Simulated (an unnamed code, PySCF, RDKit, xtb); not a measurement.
# BSnCF: from the formula to a structure, part 2 of 2

Task: start from the formula BSnCF, draw up candidate structures, narrow them down in stages, and characterise the one that lies lowest at 298.15 K.

xtb, the unnamed code and PySCF; isolated molecules.

**13. Frequencies after a tight-binding relaxation (GFN2-xTB)**

start.xyz

```xyz
4
c688
C      0.000000     0.000000    -0.520403
B      0.000000     0.000000     0.852965
F      0.000000     0.000000     2.144853
Sn     0.000000     0.000000    -2.477416
```

The run is started by

```
xtb start.xyz --gfn 2 --ohess tight
```

What it wrote, cut to the lines that bear on the results:

```text
* xtb version 6.7.1
[...]
          :  # basis functions                  22          :
[...]
          :  # electrons                        18          :
[...]
          :  Hamiltonian                  GFN2-xTB          :
[...]
          :  net charge                          0          :
          :  unpaired electrons                  0          :
[...]
   *** convergence criteria satisfied after 22 iterations ***
[...]
   *** GEOMETRY OPTIMIZATION CONVERGED AFTER 4 ITERATIONS ***
[...]
   *** convergence criteria satisfied after 3 iterations ***
[...]
         ::                     SUMMARY                     ::
         :::::::::::::::::::::::::::::::::::::::::::::::::::::
         :: total energy             -10.174788656948 Eh    ::
         :: gradient norm              0.000258693432 Eh/a0 ::
         :: HOMO-LUMO gap              2.397330822232 eV    ::
         ::.................................................::
         :: SCC energy               -10.259641378438 Eh    ::
         :: -> isotropic ES            0.037185402454 Eh    ::
         :: -> anisotropic ES          0.007064636528 Eh    ::
         :: -> anisotropic XC         -0.005625279388 Eh    ::
         :: -> dispersion             -0.002314551528 Eh    ::
         :: repulsion energy           0.084852721490 Eh    ::
         :: add. restraining           0.000000000000 Eh    ::
         :: total charge               0.000000000000 e     ::
         :::::::::::::::::::::::::::::::::::::::::::::::::::::
[...]
         9        2.0000           -0.3497522              -9.5172 (HOMO)
        10                         -0.2616524              -7.1199 (LUMO)
[...]
     #   Z          covCN         q      C6AA      α(0)
     1   6 C        1.802    -0.277    39.661    10.177
     2   5 B        1.635     0.342    34.984    12.465
Molecule has the following symmetry elements: (Cinf) (sigma)
It seems to be the Cinfv point group
     3   9 F        0.722    -0.230    11.562     4.015
     4  50 Sn       0.900     0.166   512.232    49.684
[...]
          | TOTAL ENERGY              -10.174788656848 Eh   |
          | TOTAL ENTHALPY            -10.159103268133 Eh   |
          | TOTAL FREE ENERGY         -10.192406307294 Eh   |
          | GRADIENT NORM               0.000257383989 Eh/α |
[...]
```

**14. Electronic excitations (TD-B3LYP/def2-SVPD)**

An in-house driver calls PySCF's response routines at TD-B3LYP/def2-SVPD; it has no typed input.

What it wrote:

```text
coarse grid: 23688 points
cycle   1  E = -374.3464562272  dE = -1.996e+01  |g| = 2.944e+00  |ddm| = 1.595e+01
cycle   2  E = -308.8303842266  dE =  6.552e+01  |g| = 8.829e+00  |ddm| = 5.043e+01
cycle   3  E = -376.5344398759  dE = -6.770e+01  |g| = 1.356e+00  |ddm| = 5.044e+01
cycle   4  E = -375.3896101463  dE =  1.145e+00  |g| = 2.020e+00  |ddm| = 3.843e+00
cycle   5  E = -376.8949175492  dE = -1.505e+00  |g| = 5.706e-01  |ddm| = 2.521e+00
cycle   6  E = -377.0010360319  dE = -1.061e-01  |g| = 2.903e-01  |ddm| = 1.355e+00
cycle   7  E = -377.0336773233  dE = -3.264e-02  |g| = 5.503e-02  |ddm| = 4.461e-01
cycle   8  E = -377.0346826203  dE = -1.005e-03  |g| = 3.013e-02  |ddm| = 8.728e-02
cycle   9  E = -377.0349342045  dE = -2.516e-04  |g| = 9.937e-03  |ddm| = 2.808e-02
cycle  10  E = -377.0349719960  dE = -3.779e-05  |g| = 2.081e-03  |ddm| = 1.239e-02
cycle  11  E = -377.0349738908  dE = -1.895e-06  |g| = 1.626e-04  |ddm| = 5.129e-03
final grid: 48064 points
cycle  12  E = -377.0350168179  dE =  3.917e-09  |g| = 2.010e-04  |ddm| = 8.852e-04
cycle  13  E = -377.0350167523  dE =  6.557e-08  |g| = 4.653e-04  |ddm| = 9.886e-04
cycle  14  E = -377.0350168248  dE = -7.247e-08  |g| = 1.093e-04  |ddm| = 6.945e-04
cycle  15  E = -377.0350168287  dE = -3.943e-09  |g| = 1.552e-05  |ddm| = 1.191e-04
cycle  16  E = -377.0350168287  dE = -4.832e-11  |g| = 1.441e-06  |ddm| = 3.082e-05
converged SCF energy = -377.0350168287

Static polarisability (au): isotropic 76.039, principal 54.368 54.368 119.382

Singlet excitations
state   eV       nm        f      main configurations
  1   2.5882    479.0   0.00000   H->L 0.49, H-1->L+1 0.49
  2   2.7548    450.1   0.00000   H-1->L+1 0.26, H->L 0.26, H-1->L 0.23
  3   2.7548    450.1   0.00000   H-1->L 0.26, H->L+1 0.26, H-1->L+1 0.23
  4   4.2574    291.2   0.04156   H-2->L+1 0.98
  5   4.2574    291.2   0.04156   H-2->L 0.98
  6   4.7251    262.4   0.46469   H->L+1 0.46, H-1->L 0.46
  7   5.3527    231.6   0.06637   H->L+2 0.72, H-1->L+2 0.28
  8   5.3527    231.6   0.06637   H-1->L+2 0.72, H->L+2 0.28

Triplet excitations (Tamm-Dancoff, eV): 2.1002 2.2918 2.2918
```

The roots found:

```
excited state  energy (eV)  strength
            1        2.588    0.0000
            2        2.755    0.0000
            3        2.755    0.0000
            4        4.257    0.0416
            5        4.257    0.0416
            6        4.725    0.4647
            7        5.353    0.0664
            8        5.353    0.0664
```

**15. The cation at the same geometry (PBE0/def2-TZVPD)**

input.yaml

```yaml
crystal:
  periodic: [false, false, false]
  atoms:
    - {symbol: C, position_ang: [0.000000, 0.000000, -0.520403]}
    - {symbol: B, position_ang: [0.000000, 0.000000, 0.852965]}
    - {symbol: F, position_ang: [0.000000, 0.000000, 2.144853]}
    - {symbol: Sn, position_ang: [0.000000, 0.000000, -2.477416]}
basis:
  gaussian: {orbitals: def2-TZVPD}
total_charge: 1
magnetization: {spin_polarized: true, initial_magnetization: 1}
hamiltonian: {xc: {name: PBE0}}
```

The run is started by

```
dft run input.yaml --threads 1 --pin off --max-ram 2610MiB --events-out events.jsonl --progress --plain --runs-dir runs
```

What it wrote:

```text
Warning: RAYON_NUM_THREADS=1 ignored (pool sized by the plan → 1); use --threads N
Functional definition: PBE0
  name "PBE0"
  parameter a = 0.25
  parameter kappa = 0.804
  parameter beta = 0.06672455060314922
  exchange = (1 - a)*pbe_x(kappa = kappa, mu = beta*pi^2/3) + a*exact_x
  correlation = pbe_c(beta = beta)
1024 factors; their error is unknown
mean field evaluation 1: about -10221.0434 eV, gradient 7.5e1 eV
mean field evaluation 2: about -10078.3256 eV, gradient 1.5e2 eV
mean field evaluation 4: about -10240.6838 eV, gradient 3.6e1 eV
mean field evaluation 8: about -10249.5097 eV, gradient 5.7e-1 eV
mean field evaluation 16: about -10249.6035 eV, gradient 1.2e-3 eV
mean field evaluation 32: about -10248.0569 eV, gradient 7.9e-4 eV
mean field -10249.60352960 eV, -376.6659822821 hartree, gradient 4.6e-5 eV, S^2 0.754425; 3 other end points of the search recorded, 0 dependent functions left out
reference -10249.60356533 eV, -376.6659835952 hartree; 21, 20 occupied and 149, 150 virtual orbitals, 1024 factors
Total energy: -10249.60356533 eV, -376.6659835952 hartree
```

It took 14 s on 1 thread of Intel Xeon 6975P-C (Granite Rapids), shared host; peak memory 0.45 GiB.

Difference from the parent: 8.31 eV.

**16. The anion at the same geometry (PBE0/def2-TZVPD)**

input.yaml

```yaml
basis:
  gaussian:
    orbitals: def2-TZVPD
crystal:
  periodic: [false, false, false]
  atoms:
    - {symbol: C, position_ang: [0.000000, 0.000000, -0.520403]}
    - {symbol: B, position_ang: [0.000000, 0.000000, 0.852965]}
    - {symbol: F, position_ang: [0.000000, 0.000000, 2.144853]}
    - {symbol: Sn, position_ang: [0.000000, 0.000000, -2.477416]}
total_charge: -1
magnetization:
  spin_polarized: true
  initial_magnetization: 1
hamiltonian:
  xc: pbe0
scf:
  lower_state_search: off
```

The run is started by

```
dft run input.yaml --threads 1 --pin off --max-ram 2610MiB --events-out events.jsonl --progress --plain --runs-dir runs
```

What it wrote, cut to the lines that bear on the results:

```text
Warning: RAYON_NUM_THREADS=1 ignored (pool sized by the plan → 1); use --threads N
Functional definition: PBE0
  name "PBE0"
[...]
1024 factors; their error is unknown
[...]
mean field -10258.61091840 eV, -376.9969977149 hartree, gradient 2.6e-6 eV, S^2 0.759063; 0 other end points of the search recorded, 0 dependent functions left out
reference -10258.61095077 eV, -376.9969989044 hartree; 22, 21 occupied and 148, 149 virtual orbitals, 1024 factors
Total energy: -10258.61095077 eV, -376.9969989044 hartree
Checks for a lower state left out: stability, starts, cluster_reference, orbital_swaps, neighbouring_geometries, increment
```

Wall time 4.2 s (1 thread of Intel Xeon 6975P-C (Granite Rapids), shared host).

Parent less the species with the added electron: 0.70 eV.

**17. The triplet at the same geometry (PBE0/def2-TZVPD)**

input.yaml

```yaml
crystal:
  periodic: [false, false, false]
  atoms:
    - {symbol: C, position_ang: [0.000000, 0.000000, -0.520403]}
    - {symbol: B, position_ang: [0.000000, 0.000000, 0.852965]}
    - {symbol: F, position_ang: [0.000000, 0.000000, 2.144853]}
    - {symbol: Sn, position_ang: [0.000000, 0.000000, -2.477416]}
basis:
  gaussian:
    orbitals: def2-TZVPD
magnetization:
  spin_polarized: true
  initial_magnetization: 2
hamiltonian:
  xc: {name: PBE0}
```

The run is started by

```
dft run input.yaml --threads 1 --pin off --max-ram 2610MiB --events-out events.jsonl --progress --plain --runs-dir runs
```

What it wrote:

```text
Warning: RAYON_NUM_THREADS=1 ignored (pool sized by the plan → 1); use --threads N
Functional definition: PBE0
  name "PBE0"
  parameter a = 0.25
  parameter kappa = 0.804
  parameter beta = 0.06672455060314922
  exchange = (1 - a)*pbe_x(kappa = kappa, mu = beta*pi^2/3) + a*exact_x
  correlation = pbe_c(beta = beta)
1024 factors; their error is unknown
mean field evaluation 1: about -10239.6619 eV, gradient 5.4e1 eV
mean field evaluation 2: about -10123.0472 eV, gradient 1.2e2 eV
mean field evaluation 4: about -10252.7203 eV, gradient 2.0e1 eV
mean field evaluation 8: about -10255.7609 eV, gradient 6.5e-1 eV
mean field evaluation 16: about -10255.8529 eV, gradient 4.0e-4 eV
mean field evaluation 32: about -10254.6352 eV, gradient 1.3e-3 eV
mean field evaluation 64: about -10255.8306 eV, gradient 1.7e0 eV
mean field -10255.85290484 eV, -376.8956425862 hartree, gradient 1.7e-5 eV, S^2 2.007460; 7 other end points of the search recorded, 0 dependent functions left out
reference -10255.85294061 eV, -376.8956439006 hartree; 22, 20 occupied and 148, 150 virtual orbitals, 1024 factors
Total energy: -10255.85294061 eV, -376.8956439006 hartree
```

Run time: 26 s. Hardware: 1 thread of Intel Xeon 6975P-C (Granite Rapids), shared host; peak memory 0.43 GiB.

It lies 2.06 eV above the singlet.

**18. Stability of the closed-shell solution (PBE0/def2-SVP)**

input.py

```python
from pyscf import gto, dft

molecule = gto.Mole()
molecule.atom = '''
C        0.000000       0.000000      -0.520403
B        0.000000       0.000000       0.852965
F        0.000000       0.000000       2.144853
Sn       0.000000       0.000000      -2.477416
'''
molecule.verbose = 3
molecule.max_memory = 1860
molecule.basis = 'def2-svp'
molecule.spin = 0
molecule.ecp = {'Sn': 'def2-svp'}
molecule.build()

calc0 = dft.RKS(molecule)
calc0.xc = 'pbe0'
calc0 = calc0.density_fit(auxbasis='def2-universal-jkfit')
calc0.max_cycle = 100
calc0.grids.level = 3
calc0.kernel()
if not calc0.converged:
    calc0 = calc0.newton().run(calc0.mo_coeff, calc0.mo_occ)

e_final = calc0.e_tot
print('E = %.10f Eh' % e_final)
mo_i, mo_e, stable_i, stable_e = calc0.stability(internal=True, external=True, return_status=True)
print('stable: internal', stable_i, 'external', stable_e)
```

The run is started by

```
OMP_NUM_THREADS=1 python input.py
```

What it wrote:

```text
converged SCF energy = -376.773113400893
E = -376.7731134009 Eh
<class 'pyscf.df.df_jk.DFRKS'> wavefunction is stable in the internal stability analysis
<class 'pyscf.df.df_jk.DFRKS'> wavefunction is stable in the real -> complex stability analysis
<class 'pyscf.df.df_jk.DFRKS'> wavefunction is stable in the RHF/RKS -> UHF/UKS stability analysis
stable: internal True external True
```

**19. What came out**

This closing draws on all 2 parts.

| quantity | value |
| --- | --- |
| lowest structure found | FB=[C]=[Sn], singlet, C∞v |
| next finalist | [F][B][C][Sn] ‡, triplet, 46.6 kcal/mol higher in G |
| share at equilibrium, among the finalists | 100.0 % |
| funnel | 14 starts, 6 minima at GFN2-xTB, 6 screening runs, 3 relaxed, 3 ranked |
| harmonic wavenumbers, lowest and highest (B3LYP-D3(BJ)/def2-SVP) | 87 and 1891 cm⁻¹ |
| rotational constants, same geometry | 0.03861 cm⁻¹ |
| dipole moment (PBE0/def2-TZVPD) | 1.79 D |
| HOMO energy (PBE0/def2-TZVPD) | -6.54 eV |
| LUMO energy (PBE0/def2-TZVPD) | -2.36 eV |
| HOMO–LUMO gap (PBE0/def2-TZVPD) | 4.18 eV |
| lowest excitation (TD-B3LYP/def2-SVPD) | 2.59 eV (f = 0.000) |
| lowest triplet excitation, same level, Tamm-Dancoff | 2.10 eV |
| vertical ionisation energy | 8.31 eV |
| vertical electron affinity | 0.70 eV |
| vertical triplet less singlet | +2.06 eV |

**Reading.** The lowest structure found is `FB=[C]=[Sn]`. The margin of 46.6 kcal/mol over the next finalist is beyond the usual error of the last level; it says nothing of structures that weren't ranked. HF/STO-3G, r2SCAN-D4/def2-SVP, B3LYP-D3(BJ)/def2-SVP, HF/def2-TZVPP and MP2/def2-TZVPP already put its bonding pattern lowest among the structures in one piece. Spin-orbit coupling, which matters for elements this heavy, is left out. The search is not exhaustive (a finite list of starts, one conformer a finalist), so a lower isomer can't be ruled out. The lowest isomer need not be the one that is made and kept in a bottle, which depends on barriers.

‡ marks the bonded skeleton alone, with all bonds drawn single: no Lewis structure was assigned that passes a check against the bond lengths.
